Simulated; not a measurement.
# Cd: candidate structures

Aim: relax 2 candidate structures of Cd by the same steps and rank them by energy.

Method: DFT PBE, scalar-relativistic, plane waves, PAW.

## Step 1: The starting structure

It takes space group R-3m (No. 166, trigonal). Conventional cell: a = 3.831 Å, b = 3.831 Å, c = 10.658 Å, α = 90.00°, β = 90.00°, γ = 120.00°. Around Cd (site symmetry 3m) lie 3 Cd at 2.56 Å.

Structure file:

```
Cd
1.0
     1.91575    1.10606    3.55253
    -1.91575    1.10606    3.55253
     0.00000   -2.21212    3.55253
Cd
2
Direct
  0.22754 0.22754 0.22754
  0.77246 0.77246 0.77246
```

This is candidate A: grey arsenic (A7) type (R-3m, No. 166).

## Step 2: A first look at the start (candidate A)

File input.yaml:

```yaml
crystal:
  lattice:
    - [1.9157489346, 1.1060581631, 3.5525267142]
    - [-1.9157489346, 1.1060581631, 3.5525267142]
    - [0.0, -2.2121163262, 3.5525267142]
  atoms:
    - { symbol: Cd, position: [0.22754, 0.22754, 0.22754] }
    - { symbol: Cd, position: [0.77246, 0.77246, 0.77246] }
basis:
  ecutwfc: 420
kpoints:
  mp_grid: { grid: [6, 6, 6] }
hamiltonian:
  xc: pbe
scf:
  occupations: { method: gaussian, width: 0.1 }
  lower_state_search: "off"
output:
  forces: true
  stress: true
  eigenvalues: true
```

The program printed, shortened:

```text
Warning: RAYON_NUM_THREADS=1 ignored (pool sized by the plan → 1); use --threads N
[...]
Pseudopotentials: kind: paw
Pseudopotential: Cd, paw, valence charge 20, recommended cutoff 420 eV (normal), Cd.paw
Functional definition: PBE
[...]
Crystal: 2 atoms, lattice volume = 45.165 Å³
Basis set: ecut = 420 eV, 887 PW (Γ), exchange–correlation on 60×60×60 points (8 copies of the dense FFT grid, shifted against one another)
Bands: 24, of which v1, the nominal top of the filled ones, is band 20 counted from 1 (19 counted from 0)
Symmetry: 12 space group operations
Space group: R-3m (ITA 166), of the structure as read, at distance tolerance 3.6e-5 Å
k-points: 32 of 216
[...]
SCF iter   6: F=-16507.894893 eV  HF=-16507.894893 eV  |F-HF|=8.64e-9  |Δ(HF+E_count)|=   1.80e-7  Δρ=5.00e-6  dr2=5.19e-9  ethr=2.50e-10  ⟨swp⟩=5.5  Hψ=3098  notcnv=0
[...]
SCF converged after 6 iterations
Free energy (F): -16507.894893 eV
[...]
E sigma→0 (E₀):  -16507.893276 eV
Entropy (-TS):   -0.003235 eV (-1.617 meV/atom)
Fermi energy:    13.740091 eV
[...]
--- Forces (eV/Å), atoms counted from 1 ---
  atom   1  Cd     0.00000000    -0.00000000     2.46622713
  atom   2  Cd     0.00000000     0.00000000    -2.46622713
[...]
--- Stress (GPa, compression-positive) ---
       16.899949       0.000000       0.000000
        0.000000      16.899949       0.000000
        0.000000       0.000000      11.889987
  P = ⅓ Tr σ = 15.2300 GPa (152.300 kbar)
--- Band table (eV; the first three rows and the last of 32) ---
[... band rows left out ...]
[...]
```

Run time: 0.84 s. Hardware: 1 thread of an x86-64 CPU, shared host; peak memory 0.33 GiB.

From the probe: pressure 15.2 GPa, largest force 2.47 eV/Å, gap on this mesh none (metal). Stress or forces are large, so a loose relaxation on a coarse mesh comes first.

## Step 3: A loose first relaxation (candidate A)

Changes to input.yaml since step 2:

```diff
@@ -21 +21,6 @@
   eigenvalues: true
+relax:
+  adjacent_minimum: "off"
+  f_tol: 0.04
+  max_steps: 70
+  cell: { stress_tol: 0.4 }
```

The program printed:

```text
Warning: RAYON_NUM_THREADS=1 ignored (pool sized by the plan → 1); use --threads N
Engine: dft, x86_64-unknown-linux-gnu
Pseudopotentials: kind: paw
Pseudopotential: Cd, paw, valence charge 20, recommended cutoff 420 eV (normal), Cd.paw
Functional definition: PBE
  parameter kappa = 0.804
  parameter beta = 0.06672455060314922
  exchange = pbe_x(kappa = kappa, mu = beta*pi^2/3)
  correlation = pbe_c(beta = beta)
Crystal: 2 atoms, lattice volume = 45.165 Å³
Basis set: ecut = 420 eV, 887 PW (Γ), exchange–correlation on 60×60×60 points (8 copies of the dense FFT grid, shifted against one another)
Bands: 24, of which v1, the nominal top of the filled ones, is band 20 counted from 1 (19 counted from 0)
Symmetry: 12 space group operations
Space group: R-3m (ITA 166), of the structure as read, at distance tolerance 3.6e-5 Å
k-points: 32 of 216
Non-local potential: Cd, projectors of the file, l = 0: 3, l = 1: 2, l = 2: 2, l = 3: 1
PAW form: soft (Blöchl's): semilocal exchange-correlation on the pseudo side does not see the compensation charge
PAW one-centre angular grid: Cd, 590 points (default); XC on 64 Gauss nodes
Initial density: superposition of atomic densities (neutral atoms: chi_scale 0, normalization atom), corrected by the library's trained network
Initial wavefunctions: pseudopotential atomic-orbital guess
Functional: x = pbe(κ = 0.804, μ = 0.2195149727645171), c = pbe(β = 0.06672455060314922)
SCF iter   1: F=—  HF=-16507.894658 eV  |F-HF|=—  |Δ(HF+E_count)|=         —  Δρ=1.90e-3  dr2=2.39e-3  ethr=1.77e-3  ⟨swp⟩=5.8  Hψ=3028  notcnv=0
preconditioner: auto → none  [insulator: Δε(μ)=0.196 eV  Ē_g=13.057 eV  σ=0.100 eV  W_gap=0.66  n_scr=14 (ndim 8)  ℏωp=27.1 eV  f_vac=0.003  D(μ)=0.65/eV (n_scr^D=0)  ε∞_Penn≈5.3]
SCF iter   2: F=—  HF=-16507.894912 eV  |F-HF|=—  |Δ(HF+E_count)|=   2.54e-4  Δρ=8.71e-4  dr2=1.85e-4  ethr=5.97e-6  ⟨swp⟩=2.1  Hψ=1397  notcnv=0
SCF iter   3: F=—  HF=-16507.894892 eV  |F-HF|=—  |Δ(HF+E_count)|=   2.04e-5  Δρ=2.98e-4  dr2=3.34e-5  ethr=4.63e-7  ⟨swp⟩=2.5  Hψ=1454  notcnv=0
SCF iter   4: F=—  HF=-16507.894893 eV  |F-HF|=—  |Δ(HF+E_count)|=   6.79e-7  Δρ=1.38e-4  dr2=7.45e-6  ethr=8.36e-8  ⟨swp⟩=2.8  Hψ=1123  notcnv=0
SCF iter   5: F=—  HF=-16507.894893 eV  |F-HF|=—  |Δ(HF+E_count)|=   2.87e-8  Δρ=3.17e-5  dr2=3.75e-7  ethr=1.86e-8  ⟨swp⟩=2.8  Hψ=1131  notcnv=0
SCF iter   6: F=-16507.894893 eV  HF=-16507.894893 eV  |F-HF|=8.64e-9  |Δ(HF+E_count)|=   1.80e-7  Δρ=5.00e-6  dr2=5.19e-9  ethr=2.50e-10  ⟨swp⟩=5.5  Hψ=3098  notcnv=0
SCF 1 converged in 6 iterations: F = -16507.894893 eV  dr2 = 5.19e-9
relax step   1: F+E_penalty+E_count = -16507.89489294 eV  Δ(F+E_penalty+E_count) = +0.000e0 eV  max|allowed force component| = 2.466e0 eV/Å  Δτ_max = 0.0000 Å  P = +15.230 GPa  Ω = 45.165 Å³  (6 SCF iters, dr2 threshold 1.00e-7 eV, accepted)
Crystal: 2 atoms, lattice volume = 50.874 Å³
Basis set: ecut = 420 eV, 1003 PW (Γ), exchange–correlation on 60×60×60 points (8 copies of the dense FFT grid, shifted against one another)
Initial density: handed on by an earlier stage of this run
Initial wavefunctions: those handed on with the density
iter 1 solved again at ethr=7.44e-5 eV; its pass at ethr=3.10e-3 eV (dr2=2.98e-2 eV) is discarded
SCF iter   1: F=—  HF=-16508.637412 eV  |F-HF|=—  |Δ(HF+E_count)|=         —  Δρ=7.97e-3  dr2=3.03e-2  ethr=7.44e-5  ⟨swp⟩=1.0  Hψ=4451  notcnv=0
preconditioner: auto → none  [insulator: Δε(μ)=0.225 eV  Ē_g=12.384 eV  σ=0.100 eV  W_gap=0.76  n_scr=14 (ndim 8)  ℏωp=25.5 eV  f_vac=0.010  D(μ)=0.57/eV (n_scr^D=0)  ε∞_Penn≈5.2]
SCF iter   2: F=—  HF=-16508.629127 eV  |F-HF|=—  |Δ(HF+E_count)|=   8.28e-3  Δρ=3.48e-3  dr2=2.39e-3  ethr=7.44e-5  ⟨swp⟩=2.0  Hψ=1275  notcnv=0
SCF iter   3: F=—  HF=-16508.628578 eV  |F-HF|=—  |Δ(HF+E_count)|=   5.49e-4  Δρ=1.38e-3  dr2=3.94e-4  ethr=5.97e-6  ⟨swp⟩=2.6  Hψ=1777  notcnv=0
SCF iter   4: F=—  HF=-16508.628682 eV  |F-HF|=—  |Δ(HF+E_count)|=   1.04e-4  Δρ=2.72e-4  dr2=1.37e-5  ethr=9.85e-7  ⟨swp⟩=2.9  Hψ=1167  notcnv=0
SCF iter   5: F=—  HF=-16508.628709 eV  |F-HF|=—  |Δ(HF+E_count)|=   2.67e-5  Δρ=4.50e-5  dr2=1.18e-6  ethr=3.41e-8  ⟨swp⟩=2.0  Hψ=1144  notcnv=0
SCF iter   6: F=-16508.628708 eV  HF=-16508.628708 eV  |F-HF|=2.06e-9  |Δ(HF+E_count)|=   1.82e-7  Δρ=4.15e-6  dr2=3.07e-9  ethr=5.00e-10  ⟨swp⟩=5.5  Hψ=3104  notcnv=0
SCF 2 converged in 6 iterations: F = -16508.628708 eV  dr2 = 3.07e-9
relax step   2: F+E_penalty+E_count = -16508.62870834 eV  Δ(F+E_penalty+E_count) = -7.338e-1 eV  max|allowed force component| = 4.187e-1 eV/Å  Δτ_max = 0.1747 Å  P = +2.279 GPa  Ω = 50.874 Å³  energy of the carried Pulay correction = -2.149e-3 eV  (6 SCF iters, dr2 threshold 2.00e-7 eV, accepted)
Crystal: 2 atoms, lattice volume = 52.005 Å³
iter 1 solved again at ethr=1.99e-6 eV; its pass at ethr=3.10e-3 eV (dr2=7.94e-4 eV) is discarded
SCF iter   1: F=—  HF=-16508.666288 eV  |F-HF|=—  |Δ(HF+E_count)|=         —  Δρ=1.44e-3  dr2=8.64e-4  ethr=1.99e-6  ⟨swp⟩=2.2  Hψ=4363  notcnv=0
preconditioner: auto → none  [insulator: Δε(μ)=0.128 eV  Ē_g=12.167 eV  σ=0.100 eV  W_gap=0.57  n_scr=14 (ndim 8)  ℏωp=25.2 eV  f_vac=0.014  D(μ)=0.73/eV (n_scr^D=0)  ε∞_Penn≈5.3]
SCF iter   2: F=—  HF=-16508.666125 eV  |F-HF|=—  |Δ(HF+E_count)|=   1.63e-4  Δρ=6.64e-4  dr2=8.91e-5  ethr=1.99e-6  ⟨swp⟩=2.0  Hψ=1150  notcnv=0
SCF iter   3: F=—  HF=-16508.666127 eV  |F-HF|=—  |Δ(HF+E_count)|=   1.92e-6  Δρ=2.88e-4  dr2=1.87e-5  ethr=2.23e-7  ⟨swp⟩=2.1  Hψ=1254  notcnv=0
SCF iter   4: F=—  HF=-16508.666133 eV  |F-HF|=—  |Δ(HF+E_count)|=   6.37e-6  Δρ=1.22e-4  dr2=3.44e-6  ethr=4.67e-8  ⟨swp⟩=1.9  Hψ=823  notcnv=0
SCF iter   5: F=-16508.666135 eV  HF=-16508.666134 eV  |F-HF|=3.94e-8  |Δ(HF+E_count)|=   1.30e-6  Δρ=2.64e-5  dr2=1.72e-7  ethr=5.00e-10  ⟨swp⟩=3.0  Hψ=3130  notcnv=0
SCF 3 converged in 5 iterations: F = -16508.666135 eV  dr2 = 1.72e-7
relax step   3: F+E_penalty+E_count = -16508.66613451 eV  Δ(F+E_penalty+E_count) = -3.743e-2 eV  max|allowed force component| = 1.402e-1 eV/Å  Δτ_max = 0.0417 Å  P = +1.144 GPa  Ω = 52.005 Å³  energy of the carried Pulay correction = -2.545e-3 eV  (5 SCF iters, dr2 threshold 2.00e-7 eV, accepted)
[... from here on, the SCF cycles and remarks between the steps are left out ...]
relax step   4: F+E_penalty+E_count = -16508.69212202 eV  Δ(F+E_penalty+E_count) = -2.599e-2 eV  max|allowed force component| = 1.804e-2 eV/Å  Δτ_max = 0.0200 Å  P = +0.175 GPa  Ω = 52.797 Å³  energy of the carried Pulay correction = -2.817e-3 eV  (6 SCF iters, dr2 threshold 2.00e-7 eV, accepted)
relax step   5: F+E_penalty+E_count = -16508.71758798 eV  Δ(F+E_penalty+E_count) = -2.547e-2 eV  max|allowed force component| = 1.841e-2 eV/Å  Δτ_max = 0.0058 Å  P = -0.738 GPa  Ω = 52.216 Å³  energy of the carried Pulay correction = -2.618e-3 eV  (5 SCF iters, dr2 threshold 2.00e-7 eV, accepted)
relax step   6: F+E_penalty+E_count = -16508.71098633 eV  Δ(F+E_penalty+E_count) = +6.602e-3 eV  max|allowed force component| = 1.043e-1 eV/Å  Δτ_max = 0.0115 Å  P = -1.810 GPa  Ω = 51.757 Å³  energy of the carried Pulay correction = -2.459e-3 eV  (5 SCF iters, dr2 threshold 2.00e-7 eV, rejected (line search))
relax step   7: F+E_penalty+E_count = -16508.72562819 eV  Δ(F+E_penalty+E_count) = -8.040e-3 eV  max|allowed force component| = 3.508e-2 eV/Å  Δτ_max = 0.0016 Å  P = -0.052 GPa  Ω = 50.393 Å³  energy of the carried Pulay correction = -1.977e-3 eV  (7 SCF iters, accepted)
relax step   8: F+E_penalty+E_count = -16508.73422546 eV  Δ(F+E_penalty+E_count) = -8.597e-3 eV  max|allowed force component| = 3.510e-2 eV/Å  Δτ_max = 0.0000 Å  P = +0.303 GPa  Ω = 50.393 Å³  stress off target by 9.70e-1 GPa  SCF on the basis re-selected at this cell (its energy is not comparable with the rows above)  (5 SCF iters)
relax step   9: F+E_penalty+E_count = -16508.74191469 eV  Δ(F+E_penalty+E_count) = -7.689e-3 eV  max|allowed force component| = 2.690e-4 eV/Å  Δτ_max = 0.0044 Å  P = +0.089 GPa  Ω = 50.050 Å³  energy of the carried Pulay correction = +1.132e-4 eV  (4 SCF iters, dr2 threshold 2.00e-7 eV, accepted)
relax step  10: F+E_penalty+E_count = -16508.75015950 eV  Δ(F+E_penalty+E_count) = -8.245e-3 eV  max|allowed force component| = 8.054e-3 eV/Å  Δτ_max = 0.0009 Å  P = +0.259 GPa  Ω = 49.392 Å³  energy of the carried Pulay correction = +3.401e-4 eV  (5 SCF iters, dr2 threshold 2.00e-7 eV, accepted)
relax step  11: F+E_penalty+E_count = -16508.84045615 eV  Δ(F+E_penalty+E_count) = -9.030e-2 eV  max|allowed force component| = 2.921e-2 eV/Å  Δτ_max = 0.0016 Å  P = +0.496 GPa  Ω = 47.394 Å³  energy of the carried Pulay correction = +1.057e-3 eV  (5 SCF iters, dr2 threshold 2.00e-7 eV, accepted)
relax step  12: F+E_penalty+E_count = -16508.88653606 eV  Δ(F+E_penalty+E_count) = -4.608e-2 eV  max|allowed force component| = 1.271e-2 eV/Å  Δτ_max = 0.0015 Å  P = +1.017 GPa  Ω = 45.877 Å³  energy of the carried Pulay correction = +1.630e-3 eV  (5 SCF iters, dr2 threshold 2.00e-7 eV, accepted)
relax step  13: F+E_penalty+E_count = -16508.88936205 eV  Δ(F+E_penalty+E_count) = -2.826e-3 eV  max|allowed force component| = 3.181e-3 eV/Å  Δτ_max = 0.0013 Å  P = +0.376 GPa  Ω = 46.441 Å³  energy of the carried Pulay correction = +1.408e-3 eV  (5 SCF iters, dr2 threshold 2.00e-7 eV, accepted)
relax step  14: F+E_penalty+E_count = -16508.88960731 eV  Δ(F+E_penalty+E_count) = -2.453e-4 eV  max|allowed force component| = 2.879e-2 eV/Å  Δτ_max = 0.0028 Å  P = -0.009 GPa  Ω = 46.813 Å³  energy of the carried Pulay correction = +1.264e-3 eV  (4 SCF iters, dr2 threshold 2.00e-7 eV, accepted)
Basis set: ecut = 420 eV, 897 PW (Γ), exchange–correlation on 72×72×72 points (8 copies of the dense FFT grid, shifted against one another)
iter 1 solved again at ethr=2.19e-8 eV; its pass at ethr=3.10e-3 eV (dr2=8.75e-6 eV) is discarded
SCF iter   1: F=—  HF=-16508.890384 eV  |F-HF|=—  |Δ(HF+E_count)|=         —  Δρ=3.77e-4  dr2=9.58e-6  ethr=2.19e-8  ⟨swp⟩=3.2  Hψ=4823  notcnv=0
preconditioner: auto → Kerker (q_TF=auto, 2.658 Å⁻¹)  [metal: Δε(μ)=0.006 eV  Ē_g=12.576 eV  σ=0.100 eV  W_gap=0.04  n_scr=14 (ndim 8)  ℏωp=26.6 eV  f_vac=0.000  D(μ)=0.99/eV (n_scr^D=2)]
SCF iter   2: F=—  HF=-16508.890394 eV  |F-HF|=—  |Δ(HF+E_count)|=   9.84e-6  Δρ=1.87e-4  dr2=2.43e-6  ethr=2.19e-8  ⟨swp⟩=2.0  Hψ=1281  notcnv=0
SCF iter   3: F=—  HF=-16508.890406 eV  |F-HF|=—  |Δ(HF+E_count)|=   1.19e-5  Δρ=4.81e-5  dr2=2.65e-7  ethr=6.08e-9  ⟨swp⟩=2.7  Hψ=1142  notcnv=0
SCF iter   4: F=—  HF=-16508.890406 eV  |F-HF|=—  |Δ(HF+E_count)|=   2.66e-7  Δρ=4.92e-6  dr2=5.41e-9  ethr=6.63e-10  ⟨swp⟩=2.0  Hψ=1153  notcnv=0
SCF iter   5: F=-16508.890406 eV  HF=-16508.890406 eV  |F-HF|=4.00e-11  |Δ(HF+E_count)|=   4.07e-9  Δρ=8.93e-7  dr2=6.29e-10  ethr=3.20e-12  ⟨swp⟩=4.0  Hψ=2519  notcnv=0
SCF 15 converged in 5 iterations: F = -16508.890406 eV  dr2 = 6.29e-10
relax step  15: F+E_penalty+E_count = -16508.89040607 eV  Δ(F+E_penalty+E_count) = -7.988e-4 eV  max|allowed force component| = 2.879e-2 eV/Å  Δτ_max = 0.0000 Å  P = +0.082 GPa  Ω = 46.813 Å³  stress off target by 3.15e-1 GPa  SCF on the basis re-selected at this cell (its energy is not comparable with the rows above)  (5 SCF iters)
basis re-selected at this cell: Δ(F+E_penalty+E_count) = -7.988e-4 eV, ΔP = +0.092 GPa vs the last step (what re-selecting the basis moved, of the pressure what is left beyond the Pulay correction that the steps carried, after the strain that the cell walked since its last selection, with what the two solves' SCF thresholds leave and, on support functions, any second-order correction that the steps lacked; it is no measure of the basis error at this ecutwfc). The dense FFT grid was sized anew with the basis: this SCF ran on 36×36×36 points, the steps before it on 32×32×32, so part of this shift can come from that change (see relax.cell in the input reference). This SCF's stress stands 3.15e-1 GPa from its target on what of the cell is left free (relax.cell.stress_tol is 4.00e-1 GPa) and its largest allowed force component is 2.88e-2 eV/Å (relax.f_tol is 4.00e-2 eV/Å): within both
SCF converged after 5 iterations
Free energy (F): -16508.890406 eV
Harris-Foulkes:  -16508.890406 eV  (|F-HF|=4.00e-11)
Internal energy: -16508.885457 eV  (E = F + TS)
E sigma→0 (E₀):  -16508.887932 eV
Entropy (-TS):   -0.004949 eV (-2.475 meV/atom)
Fermi energy:    12.866524 eV
--- Per-component energies (eV) ---
  E_band       = -840.805907
  E_kinetic    = 1009.325114
  E_local      = -6142.583278  (includes V_loc(G=0)·N_el)
  E_nonlocal   = 64.078908
  E_hartree    = 2874.654587
  E_xc         = -353.904549
  E_vxc        = -443.839707  (∫ρ·V_xc dr)
  E_paw        = -8164.319696  (= ΣΔE_a)
  E_vpaw       = -1077.096101  (= ΣTr[D̂ρ^β])
  E_aug_tail   = 0.000026  (compensation charges beyond the density's cutoff)
  E_ewald      = -5796.136570
  E_smearing   = -0.004949  (= −TS)
  E_closure    = 0.000000  (closes the sum)
  Σ components = -16508.890406   (vs F -16508.890406, Δ=0.00e0)
--- Forces (eV/Å), atoms counted from 1 ---
  atom   1  Cd     0.00000000    -0.00000000     0.02879404
  atom   2  Cd    -0.00000000     0.00000000    -0.02879404
  max |Σ_I F_I| component: 1.45e-19 eV/Å
--- Stress (GPa, compression-positive) ---
       -0.034222      -0.000000      -0.000000
       -0.000000      -0.034222      -0.000000
       -0.000000      -0.000000       0.315055
  P = ⅓ Tr σ = 0.0822 GPa (0.822 kbar)
--- Band table (eV; the first three rows and the last of 32) ---
  k-point 0: bands = ["-89.7145", "-89.7103", "-50.7880", "-50.7627", "-50.7627", "-50.7511", "-50.7511", "-50.7447", "3.7566", "3.9252", "3.9252", "4.1229", "4.1229", "4.4456", "4.6644", "4.6644", "4.9327", "5.0562", "5.0562", "12.1676", "13.9853", "22.6232", "22.6232", "24.1415"]
  k-point 1: bands = ["-89.7141", "-89.7105", "-50.7849", "-50.7640", "-50.7625", "-50.7540", "-50.7524", "-50.7474", "3.8823", "3.9213", "4.0073", "4.0939", "4.2378", "4.4728", "4.5780", "4.6993", "4.8495", "4.9819", "5.5200", "12.5218", "14.7648", "19.0265", "21.6866", "22.4003"]
  k-point 2: bands = ["-89.7131", "-89.7110", "-50.7766", "-50.7659", "-50.7615", "-50.7601", "-50.7557", "-50.7550", "3.9421", "3.9969", "4.2080", "4.2097", "4.3421", "4.4721", "4.4728", "4.5150", "4.7693", "4.8068", "7.3143", "13.2809", "14.5838", "17.0523", "18.5981", "20.6076"]
  k-point 31: bands = ["-89.7125", "-89.7123", "-50.7668", "-50.7660", "-50.7571", "-50.7571", "-50.7568", "-50.7568", "4.1440", "4.1565", "4.3136", "4.3136", "4.3142", "4.3142", "4.5329", "4.5329", "4.5405", "4.5405", "6.8739", "6.9036", "22.5870", "22.6405", "23.7813", "23.7813"]
--- Relaxed structure (13 steps of the walk, 12 accepted, 2 SCFs on fresh bases) ---
  F+E_penalty+E_count = -16508.89040607 eV   max|allowed force component| = 2.879e-2 eV/Å   (the final SCF, on the basis selected at the relaxed cell)
  cell:  # Å, volume = 46.8135 Å³
    - [1.702726692996815, 0.9830697145580725, 4.661121861283805]
    - [-1.702726692996815, 0.9830697145580725, 4.661121861283805]
    - [1.3705706401326967e-33, -1.966139429116145, 4.661121861283805]
  atoms:
    - { symbol: Cd, position: [0.24976098842318636, 0.24976098842318636, 0.24976098842318636] }
    - { symbol: Cd, position: [0.7502390115768138, 0.7502390115768138, 0.7502390115768138] }
```

It took 14 s on 1 thread of an x86-64 CPU, shared host; peak memory 0.37 GiB.

The steps of the relaxation:

```csv
step,E - E(step 1) (eV/cell),largest force component (eV/Å),pressure (GPa),volume (Å³)
1,0.0000,2.4662,15.23,45.17
2,-0.7338,0.4187,2.28,50.87
3,-0.7712,0.1402,1.14,52.01
4,-0.7972,0.0180,0.18,52.80
5,-0.8227,0.0184,-0.74,52.22
6,-0.8161,0.1043,-1.81,51.76
7,-0.8307,0.0351,-0.05,50.39
8,-0.8393,0.0351,0.30,50.39
9,-0.8470,0.0003,0.09,50.05
10,-0.8553,0.0081,0.26,49.39
11,-0.9456,0.0292,0.50,47.39
12,-0.9916,0.0127,1.02,45.88
13,-0.9945,0.0032,0.38,46.44
14,-0.9947,0.0288,-0.01,46.81
15,-0.9955,0.0288,0.08,46.81
```

Step 1 is the start. Steps 8, 15 each repeat the geometry before them on a plane-wave basis chosen anew, so the energy can jump there without any move. The walk judges its steps with a correction for the finite basis (Pulay term) that this column leaves out, so accepted steps can climb here and lower ones be refused.

Lengths and angles in the start's conventional setting:

|  | before | after | change |
| --- | --- | --- | --- |
| a (Å) | 3.831 | 3.405 | -11.1 % |
| b (Å) | 3.831 | 3.405 | -11.1 % |
| c (Å) | 10.658 | 13.983 | +31.2 % |
| volume (Å³/atom) | 22.58 | 23.41 | +3.6 % |
| shortest distance (Å) | 2.565 | 3.044 | +18.7 % |
| space group (0.01 Å) | R-3m | R-3m | same |

The run keeps the 12 symmetry operations of the start, so it could not have lowered the symmetry.

(Continued in part 2 of 4.)
